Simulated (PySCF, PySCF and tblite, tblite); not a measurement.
**C8H12: telling isomers apart by computed NMR**

Can the signals of one isomer of C8H12 be assigned among several candidates?

Computed with tblite 0.8.0 (tight binding) and PySCF 2.14.0 (DFT, with response routines of our own); each step states its level. Atoms count from 0 throughout.

## 1. The molecule as given

20 atoms, charge 0, multiplicity 1; geometry from: MMFF94s geometry. This is the first candidate.

Bonds of the start (Å): C0–C1 1.34, C0–H8 1.08, C0–H9 1.07, C1–C2 1.43, C1–H10 1.09, C2–C3 1.35, C2–H11 1.10, C3–C4 1.53, C3–C5 1.49, C4–H12 1.10, C4–H13 1.09, C4–H14 1.09, C5–C6 1.50, C5–C7 1.50, C5–H15 1.10, C6–C7 1.51, C6–H16 1.09, C6–H17 1.08, C7–H18 1.09, C7–H19 1.08.

## 2. GFN2-xTB relaxation, isomer A, conformer 1

Job settings and geometry (Å):

```
{"job": {"xc": "GFN2-xTB", "basis": "xTB", "kind": "relax"}, "charge": 0, "multiplicity": 1}
C      3.084900    -0.195700    -1.320700
C      2.257200    -0.143200    -0.267500
C      0.832000    -0.073500    -0.377200
C     -0.099000    -0.011500     0.600100
C      0.266200    -0.039200     2.086800
C     -1.575800     0.059900     0.384200
C     -2.220500    -0.655400    -0.770000
C     -2.133600     0.848100    -0.763500
H      2.707700    -0.176900    -2.337500
H      4.147800    -0.252200    -1.181700
H      2.708900    -0.172900     0.727400
H      0.462000    -0.054700    -1.407800
H     -0.203800    -0.899400     2.577500
H     -0.098300     0.871400     2.563000
H      1.334900    -0.086700     2.281500
H     -2.155600     0.094100     1.318900
H     -3.189300    -1.110200    -0.589400
H     -1.609700    -1.213100    -1.470800
H     -3.054800     1.403800    -0.589100
H     -1.466300     1.323300    -1.467200
```

Run with:

```
OMP_NUM_THREADS=1 python ens_run.py task.json out
```

One launch serves the whole session.

Output:

```text
step      E/eV     max force
  0    -630.49731    1.115
  1    -630.53898    0.585
  2    -630.55192    0.302
  3    -630.55951    0.160
  4    -630.56221    0.109
  5    -630.56429    0.103
  6    -630.56531    0.087
  7    -630.56637    0.071
  8    -630.56719    0.063
  9    -630.56775    0.057
 10    -630.56810    0.042
 11    -630.56841    0.040
 12    -630.56841    0.040
 13    -630.56855    0.026
 14    -630.56874    0.024
 15    -630.56883    0.027
 16    -630.56901    0.028
 17    -630.56915    0.034
 18    -630.56928    0.029
 19    -630.56941    0.031
 20    -630.56955    0.030
 21    -630.56967    0.029
 22    -630.56981    0.034
 23    -630.56999    0.045
 24    -630.57017    0.041
 25    -630.57031    0.025
 26    -630.57039    0.022
 27    -630.57045    0.019
 28    -630.57053    0.022
 29    -630.57060    0.022
 30    -630.57068    0.023
 31    -630.57074    0.018
 32    -630.57080    0.019
 33    -630.57085    0.016
 34    -630.57089    0.012
 35    -630.57092    0.013
 36    -630.57093    0.009
 37    -630.57094    0.008
 38    -630.57096    0.010
 39    -630.57098    0.013
 40    -630.57100    0.015
 41    -630.57103    0.013
 42    -630.57105    0.008
 43    -630.57106    0.007
 44    -630.57107    0.006
 45    -630.57107    0.005
 46    -630.57107    0.004
```

Relaxing gained 0.074 eV and moved the atoms by 0.04 Å on average (rms).

GFN2-xTB relaxation, isomer A, conformer 2:

Job settings and geometry (Å):

```
{"job": {"xc": "GFN2-xTB", "basis": "xTB", "kind": "relax"}, "charge": 0, "multiplicity": 1}
C      3.364700     1.012700    -0.104900
C      2.346700     0.169600     0.130600
C      1.015100     0.383000    -0.334500
C     -0.063100    -0.415500    -0.182400
C      0.010300    -1.778900     0.499700
C     -1.402100    -0.071200    -0.713100
C     -2.036600     1.240600    -0.319200
C     -2.581200    -0.046800     0.220200
H      3.224200     1.919000    -0.683400
H      4.347700     0.814300     0.283400
H      2.555400    -0.722400     0.732100
H      0.845400     1.320000    -0.871900
H     -0.289200    -1.696700     1.553300
H      1.011700    -2.225500     0.439200
H     -0.669300    -2.474700     0.000800
H     -1.571200    -0.415700    -1.713900
H     -2.611300     1.768000    -1.064700
H     -1.525700     1.883800     0.383000
H     -3.537200    -0.395900    -0.169700
H     -2.439400    -0.257100     1.276500
```

Output:

```text
step      E/eV     max force
  0    -630.44286    1.286
  1    -630.48756    0.596
  2    -630.49683    0.253
  3    -630.50145    0.151
  4    -630.50356    0.108
  5    -630.50472    0.070
  6    -630.50529    0.067
  7    -630.50565    0.047
  8    -630.50599    0.043
  9    -630.50631    0.040
 10    -630.50655    0.038
 11    -630.50655    0.038
 12    -630.50667    0.032
 13    -630.50690    0.031
 14    -630.50696    0.026
 15    -630.50711    0.032
 16    -630.50731    0.042
 17    -630.50747    0.041
 18    -630.50767    0.039
 19    -630.50788    0.038
 20    -630.50810    0.061
 21    -630.50830    0.032
 22    -630.50843    0.021
 23    -630.50852    0.021
 24    -630.50861    0.025
 25    -630.50875    0.034
 26    -630.50892    0.036
 27    -630.50908    0.024
 28    -630.50921    0.029
 29    -630.50932    0.029
 30    -630.50946    0.032
 31    -630.50964    0.034
 32    -630.50983    0.032
 33    -630.51001    0.039
 34    -630.51018    0.036
 35    -630.51036    0.031
 36    -630.51056    0.034
 37    -630.51078    0.039
 38    -630.51105    0.052
 39    -630.51137    0.050
 40    -630.51171    0.049
 41    -630.51196    0.034
 42    -630.51211    0.029
 43    -630.51224    0.027
 44    -630.51236    0.021
 45    -630.51246    0.021
 46    -630.51255    0.018
 47    -630.51265    0.022
 48    -630.51278    0.032
 49    -630.51298    0.042
 50    -630.51325    0.046
 51    -630.51359    0.041
 52    -630.51395    0.052
 53    -630.51435    0.043
 54    -630.51475    0.047
 55    -630.51509    0.041
 56    -630.51548    0.056
 57    -630.51601    0.079
 58    -630.51667    0.075
 59    -630.51739    0.077
 60    -630.51828    0.059
 61    -630.51901    0.079
 62    -630.51963    0.084
 63    -630.52043    0.076
 64    -630.52086    0.074
 65    -630.52151    0.055
 66    -630.52192    0.041
 67    -630.52240    0.044
 68    -630.52279    0.048
 69    -630.52315    0.044
 70    -630.52337    0.037
 71    -630.52352    0.036
 72    -630.52368    0.032
 73    -630.52387    0.031
 74    -630.52402    0.026
 75    -630.52412    0.024
 76    -630.52421    0.025
 77    -630.52428    0.019
 78    -630.52434    0.016
 79    -630.52441    0.016
 80    -630.52451    0.027
 81    -630.52463    0.028
 82    -630.52476    0.022
 83    -630.52487    0.026
 84    -630.52498    0.023
 85    -630.52509    0.024
 86    -630.52517    0.023
 87    -630.52522    0.020
 88    -630.52527    0.015
 89    -630.52533    0.020
 90    -630.52539    0.023
 91    -630.52545    0.020
 92    -630.52550    0.016
 93    -630.52555    0.017
 94    -630.52560    0.019
 95    -630.52566    0.017
 96    -630.52572    0.016
 97    -630.52578    0.017
 98    -630.52586    0.019
 99    -630.52594    0.019
100    -630.52603    0.019
101    -630.52614    0.022
102    -630.52628    0.025
103    -630.52644    0.025
104    -630.52659    0.027
105    -630.52670    0.028
106    -630.52672    0.034
107    -630.52684    0.020
108    -630.52689    0.017
109    -630.52695    0.013
110    -630.52697    0.011
111    -630.52700    0.011
112    -630.52702    0.009
113    -630.52703    0.005
114    -630.52703    0.006
115    -630.52704    0.005
116    -630.52704    0.007
117    -630.52705    0.007
118    -630.52705    0.007
119    -630.52706    0.006
120    -630.52707    0.008
121    -630.52708    0.009
122    -630.52710    0.010
123    -630.52712    0.011
124    -630.52714    0.013
125    -630.52718    0.019
126    -630.52724    0.022
127    -630.52731    0.026
128    -630.52738    0.026
129    -630.52746    0.019
130    -630.52749    0.046
131    -630.52758    0.028
132    -630.52765    0.019
133    -630.52776    0.026
134    -630.52781    0.019
135    -630.52790    0.022
136    -630.52802    0.023
137    -630.52809    0.016
138    -630.52814    0.036
139    -630.52823    0.015
140    -630.52829    0.012
141    -630.52833    0.011
142    -630.52836    0.013
143    -630.52839    0.019
144    -630.52843    0.021
145    -630.52847    0.021
146    -630.52852    0.015
147    -630.52854    0.026
148    -630.52859    0.016
149    -630.52863    0.011
150    -630.52869    0.015
151    -630.52872    0.015
152    -630.52876    0.012
153    -630.52878    0.009
154    -630.52878    0.011
155    -630.52879    0.007
156    -630.52879    0.007
157    -630.52880    0.005
158    -630.52880    0.005
159    -630.52880    0.005
160    -630.52881    0.004
161    -630.52881    0.004
```

The energy fell by 0.086 eV, and the atoms moved 0.47 Å (root mean square).

## 3. Shieldings, isomer A, conformer 1: CAM-B3LYP/pcSseg-1 in cyclohexane

Job settings and geometry (Å):

```
{"job": {"xc": "CAM-B3LYP", "basis": "pcSseg-1", "solvent": "cyclohexane", "kind": "nmr", "pop": true}, "charge": 0, "multiplicity": 1}
C      3.037389    -0.192790    -1.322183
C      2.235721    -0.147279    -0.260685
C      0.800081    -0.069352    -0.364197
C     -0.090621    -0.018933     0.637879
C      0.264156    -0.035019     2.094628
C     -1.549419     0.060336     0.386575
C     -2.193662    -0.651387    -0.776644
C     -2.112307     0.837101    -0.777292
H      2.646984    -0.173305    -2.326788
H      4.107997    -0.250789    -1.227416
H      2.673325    -0.169160     0.727418
H      0.434736    -0.051430    -1.383127
H     -0.208032    -0.889571     2.580104
H     -0.111816     0.868184     2.576098
H      1.334071    -0.093110     2.260827
H     -2.137132     0.092815     1.296585
H     -3.154643    -1.116282    -0.615613
H     -1.551553    -1.202648    -1.445895
H     -3.016809     1.404230    -0.616673
H     -1.413614     1.314502    -1.446635
```

Output:

```text
coarse grid: 16128 points
cycle   1  E = -311.6769819602  dE =  1.366e+00  |g| = 3.453e-01  |ddm| = 4.005e+00
cycle   2  E = -311.6980857793  dE = -2.110e-02  |g| = 2.483e-01  |ddm| = 5.871e-01
cycle   3  E = -311.7130438984  dE = -1.496e-02  |g| = 4.674e-02  |ddm| = 2.190e-01
cycle   4  E = -311.7134062795  dE = -3.624e-04  |g| = 3.163e-02  |ddm| = 6.773e-02
cycle   5  E = -311.7136545635  dE = -2.483e-04  |g| = 2.653e-03  |ddm| = 2.976e-02
cycle   6  E = -311.7136572966  dE = -2.733e-06  |g| = 1.247e-03  |ddm| = 4.309e-03
final grid: 154128 points
cycle   7  E = -311.7832372899  dE = -4.371e-05  |g| = 4.872e-03  |ddm| = 2.853e-02
cycle   8  E = -311.7832391193  dE = -1.829e-06  |g| = 4.274e-03  |ddm| = 8.037e-03
cycle   9  E = -311.7832436229  dE = -4.504e-06  |g| = 3.815e-04  |ddm| = 3.527e-03
cycle  10  E = -311.7832436498  dE = -2.687e-08  |g| = 2.453e-04  |ddm| = 5.412e-04
cycle  11  E = -311.7832436644  dE = -1.462e-08  |g| = 5.031e-05  |ddm| = 2.651e-04
cycle  12  E = -311.7832436650  dE = -6.506e-10  |g| = 1.218e-05  |ddm| = 5.523e-05
converged SCF energy = -311.7832436650

GIAO shielding tensors (ppm)
atom      isotropic    diamagn.    paramagn.     s11        s22        s33       span
  0 C       63.727     252.522    -188.795    -46.492     79.265    158.407    204.899
  1 C       40.649     254.065    -213.416    -85.249     42.019    165.178    250.427
  2 C       58.706     256.765    -198.060    -43.179     73.291    146.005    189.184
  3 C       27.124     258.591    -231.466    -80.097      7.361    154.109    234.206
  4 C      163.206     246.605     -83.398    148.714    157.556    183.349     34.635
  5 C      167.868     248.696     -80.828    136.189    147.420    219.994     83.806
  6 C      171.227     253.094     -81.866    139.061    171.182    203.439     64.378
  7 C      171.180     252.942     -81.762    138.941    171.168    203.430     64.490
  8 H       26.527      32.135      -5.608     23.640     25.235     30.706      7.067
  9 H       26.590      27.975      -1.385     24.108     25.342     30.319      6.211
 10 H       24.804      32.446      -7.642     21.802     22.430     30.181      8.379
 11 H       26.402      37.488     -11.085     22.121     23.240     33.847     11.726
 12 H       29.843      29.654       0.189     25.623     28.464     35.442      9.818
 13 H       29.841      29.722       0.120     25.621     28.463     35.440      9.818
 14 H       29.293      31.448      -2.155     23.916     29.064     34.900     10.983
 15 H       30.799      33.062      -2.264     23.278     30.166     38.951     15.673
 16 H       30.876      30.358       0.518     25.009     26.607     41.011     16.002
 17 H       31.225      33.076      -1.851     25.693     29.433     38.547     12.854
 18 H       30.875      30.365       0.510     25.011     26.605     41.008     15.998
 19 H       31.229      33.085      -1.856     25.700     29.440     38.548     12.847
```

It took 51 s on 1 thread of Intel Xeon Platinum 8488C, shared host; peak memory 1.2 GiB.

This run: HOMO -7.19 eV, LUMO 0.59 eV; dipole 1.26 D.

The fields below are evaluated on a grid from the run's orbitals.

Frontier orbitals at CAM-B3LYP/pcSseg-1, with the share of their density that lies nearest to each atom:

```tsv
orbital	energy (eV)	lies on
HOMO	-7.19	C0, C2, C3 about 21 % each; C1 8 %
LUMO	0.59	C3 25 %; C0 20 %; C1, C2 about 13 % each
```

ELF in a plane through or near 12 of the atoms.

Values, 10 rows by 14 columns:
```
0.00 0.00 0.00 0.00 0.00 0.00 0.00 0.00 0.00 0.00 0.00 0.00 0.00 0.00
0.00 0.00 0.00 0.00 0.00 0.00 0.01 0.02 0.00 0.00 0.00 0.00 0.00 0.00
0.00 0.00 0.00 0.00 0.00 0.98 0.78 0.50 0.09 0.00 0.00 0.00 0.00 0.00
0.00 0.00 0.00 0.06 0.52 0.53 0.89 0.27 0.03 0.88 0.30 0.00 0.00 0.00
0.00 0.00 0.00 0.08 1.00 0.45 0.41 0.31 0.61 0.99 0.32 0.00 0.00 0.00
0.00 0.01 0.96 0.61 0.65 0.76 0.66 0.39 0.40 0.40 0.02 0.00 0.00 0.00
0.00 0.01 0.98 0.81 0.59 0.03 1.00 0.42 0.21 0.90 0.10 0.00 0.00 0.00
0.00 0.00 0.02 0.56 1.00 0.14 0.70 0.02 0.04 0.27 0.06 0.00 0.00 0.00
0.00 0.00 0.00 0.01 0.14 0.00 0.00 0.00 0.00 0.00 0.00 0.00 0.00 0.00
0.00 0.00 0.00 0.00 0.00 0.00 0.00 0.00 0.00 0.00 0.00 0.00 0.00 0.00
```
The map spans 13.6 Å across and 10.3 Å up, centred on the molecule. Atoms in the plane (x, y in Å): C0 (-3.1, -1.1), C1 (-2.3, -0.1), C2 (-0.8, -0.3), C3 (0.1, 0.6), C4 (-0.1, 2.1), C5 (1.6, 0.3), H8 (-2.8, -2.1), H9 (-4.2, -0.9), H10 (-2.6, 1.0), H11 (-0.6, -1.3), H14 (-1.1, 2.4), H15 (2.2, 1.1).

On the surface of density 0.002 e/bohr³ the electrostatic potential runs from -0.86 V near C0 to 0.77 V near H10.

## 4. Shieldings, isomer A, conformer 2: CAM-B3LYP/pcSseg-1 in cyclohexane

Job settings and geometry (Å):

```
{"job": {"xc": "CAM-B3LYP", "basis": "pcSseg-1", "solvent": "cyclohexane", "kind": "nmr", "pop": false}, "charge": 0, "multiplicity": 1}
C      3.234448     1.077038     0.170694
C      2.278011     0.154024     0.224529
C      0.921095     0.395452    -0.203949
C     -0.073181    -0.500969    -0.187166
C      0.106959    -1.919780     0.280378
C     -1.449555    -0.176193    -0.641314
C     -2.004487     1.214608    -0.650471
C     -2.490355     0.232029     0.369259
H      3.040364     2.069498    -0.202850
H      4.241504     0.876651     0.494078
H      2.508923    -0.832096     0.602702
H      0.727046     1.393027    -0.574651
H      0.513514    -1.946723     1.289918
H      0.793670    -2.457354    -0.372903
H     -0.846253    -2.442515     0.281643
H     -1.800267    -0.842643    -1.424103
H     -2.667808     1.492221    -1.455833
H     -1.381779     2.024551    -0.305293
H     -3.488403    -0.169066     0.275916
H     -2.168596     0.368919     1.390623
```

Output:

```text
coarse grid: 16128 points
cycle   1  E = -311.6776848061  dE =  1.351e+00  |g| = 3.447e-01  |ddm| = 4.025e+00
cycle   2  E = -311.6988623311  dE = -2.118e-02  |g| = 2.458e-01  |ddm| = 5.873e-01
cycle   3  E = -311.7135411519  dE = -1.468e-02  |g| = 4.404e-02  |ddm| = 2.133e-01
cycle   4  E = -311.7138626200  dE = -3.215e-04  |g| = 3.002e-02  |ddm| = 6.310e-02
cycle   5  E = -311.7140831499  dE = -2.205e-04  |g| = 3.067e-03  |ddm| = 3.028e-02
cycle   6  E = -311.7140862059  dE = -3.056e-06  |g| = 1.265e-03  |ddm| = 4.575e-03
final grid: 154128 points
cycle   7  E = -311.7833631351  dE = -4.329e-05  |g| = 4.981e-03  |ddm| = 2.843e-02
cycle   8  E = -311.7833647079  dE = -1.573e-06  |g| = 4.506e-03  |ddm| = 8.521e-03
cycle   9  E = -311.7833696740  dE = -4.966e-06  |g| = 4.781e-04  |ddm| = 3.853e-03
cycle  10  E = -311.7833697193  dE = -4.522e-08  |g| = 2.670e-04  |ddm| = 6.389e-04
cycle  11  E = -311.7833697363  dE = -1.707e-08  |g| = 4.858e-05  |ddm| = 2.657e-04
cycle  12  E = -311.7833697370  dE = -6.266e-10  |g| = 1.177e-05  |ddm| = 5.941e-05
converged SCF energy = -311.7833697370

GIAO shielding tensors (ppm)
atom      isotropic    diamagn.    paramagn.     s11        s22        s33       span
  0 C       61.590     252.350    -190.761    -48.397     74.017    159.149    207.546
  1 C       40.320     254.800    -214.480    -85.421     42.679    163.703    249.125
  2 C       51.146     254.630    -203.484    -52.842     70.948    135.332    188.174
  3 C       31.253     259.198    -227.945    -80.358     19.871    154.245    234.604
  4 C      165.203     247.207     -82.004    152.400    157.317    185.891     33.491
  5 C      161.394     248.793     -87.398    123.889    151.660    208.634     84.745
  6 C      180.923     253.790     -72.867    154.621    177.594    210.554     55.934
  7 C      176.317     253.885     -77.568    144.975    172.566    211.410     66.435
  8 H       26.427      31.878      -5.451     23.527     25.265     30.491      6.964
  9 H       26.475      27.914      -1.439     24.010     25.292     30.122      6.112
 10 H       24.967      32.554      -7.587     21.655     22.818     30.429      8.774
 11 H       25.808      36.958     -11.150     22.245     22.789     32.392     10.147
 12 H       29.507      30.911      -1.404     25.674     27.776     35.071      9.397
 13 H       29.555      29.846      -0.290     25.402     27.661     35.603     10.201
 14 H       30.012      30.863      -0.851     25.309     30.936     33.790      8.481
 15 H       30.311      31.735      -1.424     24.011     28.354     38.567     14.556
 16 H       31.180      30.134       1.046     25.205     26.905     41.431     16.226
 17 H       30.963      33.708      -2.744     25.193     28.577     39.121     13.928
 18 H       31.091      30.720       0.371     25.875     26.357     41.042     15.167
 19 H       31.724      32.860      -1.137     26.744     28.942     39.485     12.740
```

Wall time 37 s (1 thread of Intel Xeon Platinum 8488C, shared host); peak memory 1.2 GiB.

This run: HOMO -7.39 eV, LUMO 0.47 eV; dipole 0.91 D.

## 5. Boltzmann average, isomer A: properties at CAM-B3LYP/pcSseg-1 in cyclohexane

Job settings and geometry (Å):

```
{"job": {"study": "conf", "smiles": "C=C/C=C(\\C)C1CC1", "search": {"seed": 8724, "n_embed": 90, "ff_keep": 18, "window": 2.5, "nmax": 6, "temps": [250, 298.15, 350], "t_ref": 298.15, "order": 0.001}, "level": {"nmr": {"xc": "CAM-B3LYP", "basis": "pcSseg-1", "solvent": "cyclohexane"}}, "kind": "conf"}, "charge": 0, "multiplicity": 1}
C      3.234448     1.077038     0.170694
C      2.278011     0.154024     0.224529
C      0.921095     0.395452    -0.203949
C     -0.073181    -0.500969    -0.187166
C      0.106959    -1.919780     0.280378
C     -1.449555    -0.176193    -0.641314
C     -2.004487     1.214608    -0.650471
C     -2.490355     0.232029     0.369259
H      3.040364     2.069498    -0.202850
H      4.241504     0.876651     0.494078
H      2.508923    -0.832096     0.602702
H      0.727046     1.393027    -0.574651
H      0.513514    -1.946723     1.289918
H      0.793670    -2.457354    -0.372903
H     -0.846253    -2.442515     0.281643
H     -1.800267    -0.842643    -1.424103
H     -2.667808     1.492221    -1.455833
H     -1.381779     2.024551    -0.305293
H     -3.488403    -0.169066     0.275916
H     -2.168596     0.368919     1.390623
```

Output:

```text
conformer  sym    E(xTB)   E(DFT)   G(298.15 K)  weight  dipole/D
    1     Cs      0.000    0.092    0.975   0.1617    1.257
    2     C1      0.975    0.000    0.000   0.8383    0.908

mean shielding (ppm) by class
class atoms           250 K   298.15 K      350 K
  0 C  0             61.906     61.935      61.96
  1 C  1             40.369     40.374     40.377
  2 C  2             52.266     52.368     52.457
  3 C  3             30.641     30.585     30.536
  4 C  4            164.907     164.88    164.856
  5 C  5            162.354    162.441    162.517
  6 C  6,7          177.521     177.42    177.333
  7 H  8             26.442     26.443     26.445
  8 H  9             26.492     26.493     26.495
  9 H  10            24.943     24.941     24.939
 10 H  11            25.896     25.904     25.911
 11 H  12,13,14      29.687     29.686     29.686
 12 H  15            30.383      30.39     30.395
 13 H  16,18         31.097     31.094     31.091
 14 H  17,19         31.326     31.325     31.323
```

The search (ETKDG and KDG, MMFF94s, GFN2-xTB) embedded 90 structures, kept 4 distinct ones after the force field and 4 after xTB; 2 were carried on (window 2.5 kcal/mol at the search's own energies). Energies: CAM-B3LYP/pcSseg-1 in cyclohexane with D3(BJ).

Conformer by conformer (298 K):

```tsv
no.	group	mirror pair	ΔE xTB	ΔE DFT	ΔG	weight (%)	μ (D)	C0–C1–C2–C3 (°)	C4–C3–C5–C6 (°)	A, B, C (GHz)
1	Cs	no	0.00	0.09	0.97	16.2	1.26	-180	-145	3.35, 1.25, 0.98
2	C1	yes	0.97	0.00	0.00	83.8	0.91	179	156	3.82, 1.17, 0.95
```

Energies in kcal/mol. ΔG holds xTB vibrations and rotation, symmetry numbers and mirror pairs.

Weights (%) by temperature:

```tsv
no.	250 K	298 K	350 K
2	85.2	83.8	82.7
1	14.8	16.2	17.3
```

How the weights hang on the way they are made:

```tsv
scheme	2	1	mean μ (D)
DFT free energy	84	16	0.96
DFT energy, symmetry counted	70	30	1.01
DFT energy alone	54	46	1.07
xTB energy, symmetry counted	28	72	1.16
xTB free energy	46	54	1.10
lowest conformer only	100	0	0.91
equal weights	50	50	1.08
conformers found from three starts alone	100	0	0.91
```

Shifts against references run at the same level (13C TMS 185.4, 1H TMS 31.77 ppm of shielding), by class of atoms, at 298 K:

```tsv
atoms	environment	no. 2	no. 1	average
C3	fully substituted alkene carbon	154.2	158.3	154.9
C1	alkene CH	145.1	144.8	145.1
C2	alkene CH	134.3	126.7	133.1
C0	terminal =CH2 carbon	123.9	121.7	123.5
C5	three-membered-ring carbon	24.0	17.6	23.0
C4	allylic methyl carbon	20.2	22.2	20.6
C6, C7	three-membered-ring carbon	6.8	14.2	8.0
H10	hydrogen on an alkene CH	6.80	6.96	6.83
H11	hydrogen on an alkene CH	5.96	5.37	5.86
H8	hydrogen on a terminal =CH2 carbon	5.34	5.24	5.33
H9	hydrogen on a terminal =CH2 carbon	5.29	5.18	5.28
H12, H13, H14	hydrogen on an allylic methyl carbon	2.08	2.11	2.08
H15	hydrogen on a three-membered-ring carbon	1.46	0.97	1.38
H16, H18	hydrogen on a three-membered-ring carbon	0.63	0.89	0.67
H17, H19	hydrogen on a three-membered-ring carbon	0.42	0.54	0.44
```

Effective distances for nuclear Overhauser effects, ⟨r⁻⁶⟩^(−1/6) over all pairs of two classes (Å): H8···H9 1.83; H16···H17 2.02; H8···H11 2.43; H9···H10 2.43; H11···H17 2.43; H15···H16 2.49; H10···H12 2.58; H12···H15 2.85.

[end of part 1 of 3]
